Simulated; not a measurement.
Task: a single point in a Gaussian basis of C2H7FOSi, SMILES C[SiH](O)CF, with the program, Python API. Give the script and its output. Settings: r2scan0, STO-3G basis, multiplicity 1.

```xyz
12

C    -0.7430    1.0003    0.9363
Si    0.3241   -0.3609    0.4295
O     1.8997    0.1006    0.4875
C    -0.0786   -0.9934   -1.2495
F     0.0825   -0.0373   -2.1895
H    -0.5460    1.4206    1.9269
H    -0.6670    1.8879    0.2348
H    -1.8000    0.7449    0.9196
H     0.1512   -1.4297    1.4639
H     2.2186    0.7492   -0.1405
H    -1.2229   -1.2663   -1.2740
H     0.4584   -1.8710   -1.5110
```

`energy_c2h7fosi.py`
```python
"""Electronic structure of the C2H7FOSi molecule."""

from pathlib import Path

import dft
import numpy as np
import pandas as pd

BASIS_SET = "STO-3G"
FUNCTIONAL = "r2scan0"

GEOMETRY = """
C    -0.74300    1.00030    0.93630
Si    0.32410   -0.36090    0.42950
O     1.89970    0.10060    0.48750
C    -0.07860   -0.99340   -1.24950
F     0.08250   -0.03730   -2.18950
H    -0.54600    1.42060    1.92690
H    -0.66700    1.88790    0.23480
H    -1.80000    0.74490    0.91960
H     0.15120   -1.42970    1.46390
H     2.21860    0.74920   -0.14050
H    -1.22290   -1.26630   -1.27400
H     0.45840   -1.87100   -1.51100
"""

mol = dft.Crystal.molecule()
for line in GEOMETRY.strip().splitlines():
    symbol, *xyz = line.split()
    mol = mol.atom(symbol, [float(v) for v in xyz])

model = (
    mol.calculation()
    .basis(gaussian=BASIS_SET)
    .functional(FUNCTIONAL)
    .forces()
    .orbitals()
)
outcome = model.run(threads=1, runs_dir="out")
report = outcome.report

for key in ("converged", "free_energy_ev", "reference_energy_ev", "n_frozen", "n_occupied", "n_virtual"):
    print(f"{key:22s} {report[key]}")

field = report["mean_field"]
print("<S^2> =", round(abs(field["state"]["spin_squared"]), 4), " all-electron relativity setting:", field["relativity"])
print("passes:", field["passes"])
if "symmetry" in field:
    print("occupied orbitals by irrep:", field["symmetry"]["occupied"])

symbols = [site.symbol for site in mol.cartesian_sites]
forces = np.array(report["forces_ev_ang"])
print("largest force", round(float(np.linalg.norm(forces, axis=1).max()), 4), "eV/A, rms", round(float(np.sqrt((forces ** 2).mean())), 4))

charges = report["charge_distribution"]
table = pd.DataFrame({"atom": symbols, "mulliken": charges["mulliken_charges_e"], "lowdin": charges["lowdin_charges_e"]})
print(table.round(3).to_string())
print("dipole (e A):", np.round(charges["dipole_moment_e_ang"], 4) + 0.0)

lines = Path(report["orbitals_path"]).read_text().splitlines()
field_of = lambda key: [line.split("=")[1].strip() for line in lines if line.startswith(key)]
orbitals = [(27.211386 * float(e), s, float(n)) for e, s, n in zip(field_of("Ene="), field_of("Spin="), field_of("Occup="))]
homo = max(e for e, _, n in orbitals if n > 0.5)
lumo = min(e for e, _, n in orbitals if n < 0.5)
for e, spin, n in sorted(orbitals):
    if homo - 15 < e < lumo + 5:
        print(f"{spin:6s} {e:10.3f} eV  occupation {n:.0f}")
```

```console
$ python energy_c2h7fosi.py
converged              True
free_energy_ev         -14641.219413816092
reference_energy_ev    -14641.219413816092
n_frozen               0
n_occupied             [25, 25]
n_virtual              [11, 11]
<S^2> = 0.0  all-electron relativity setting: none
passes: {'evaluations': 12, 'products': 8}
occupied orbitals by irrep: [{'A': 25}, {'A': 25}]
largest force 4.8025 eV/A, rms 1.5576
   atom  mulliken  lowdin
0     C    -0.436  -0.318
1    Si     0.871   0.720
2     O    -0.475  -0.358
3     C    -0.215  -0.146
4     F    -0.136  -0.096
5     H     0.078   0.050
6     H     0.061   0.038
7     H     0.073   0.047
8     H    -0.139  -0.136
9     H     0.197   0.142
10    H     0.046   0.019
11    H     0.076   0.038
dipole (e A): [-0.1242  0.0395 -0.0638]
Alpha     -19.201 eV  occupation 2
Alpha     -18.128 eV  occupation 2
Alpha     -13.773 eV  occupation 2
Alpha     -12.096 eV  occupation 2
Alpha     -11.152 eV  occupation 2
Alpha     -10.872 eV  occupation 2
Alpha     -10.210 eV  occupation 2
Alpha     -10.149 eV  occupation 2
Alpha      -9.273 eV  occupation 2
Alpha      -8.102 eV  occupation 2
Alpha      -6.083 eV  occupation 2
Alpha      -5.707 eV  occupation 2
Alpha      -5.090 eV  occupation 2
Alpha      -4.236 eV  occupation 2
Alpha       7.889 eV  occupation 0
Alpha       8.514 eV  occupation 0
Alpha       9.087 eV  occupation 0
Alpha      10.825 eV  occupation 0
Alpha      11.285 eV  occupation 0
Alpha      12.569 eV  occupation 0
```

Caveats:
- The settings weren't tested for convergence.
- The geometry is a force-field or estimated start, not a minimum of this method, and the basis set is short of its limit.
- The Löwdin charges here are taken after orthogonalising the functions within each atom; they differ from plain Löwdin charges, and their signs can be unphysical.
- Alpha marks a spatial orbital of a restricted run, filled by both spins.
- Levels such as HOMO and LUMO are orbital energies: with these approximate functionals they aren't the ionisation energy and electron affinity, and their gap isn't the fundamental gap.
- Wall time of the script: 4.4 s on 1 thread of Arm Neoverse V1, on a shared host, peak memory 0.23 GiB.
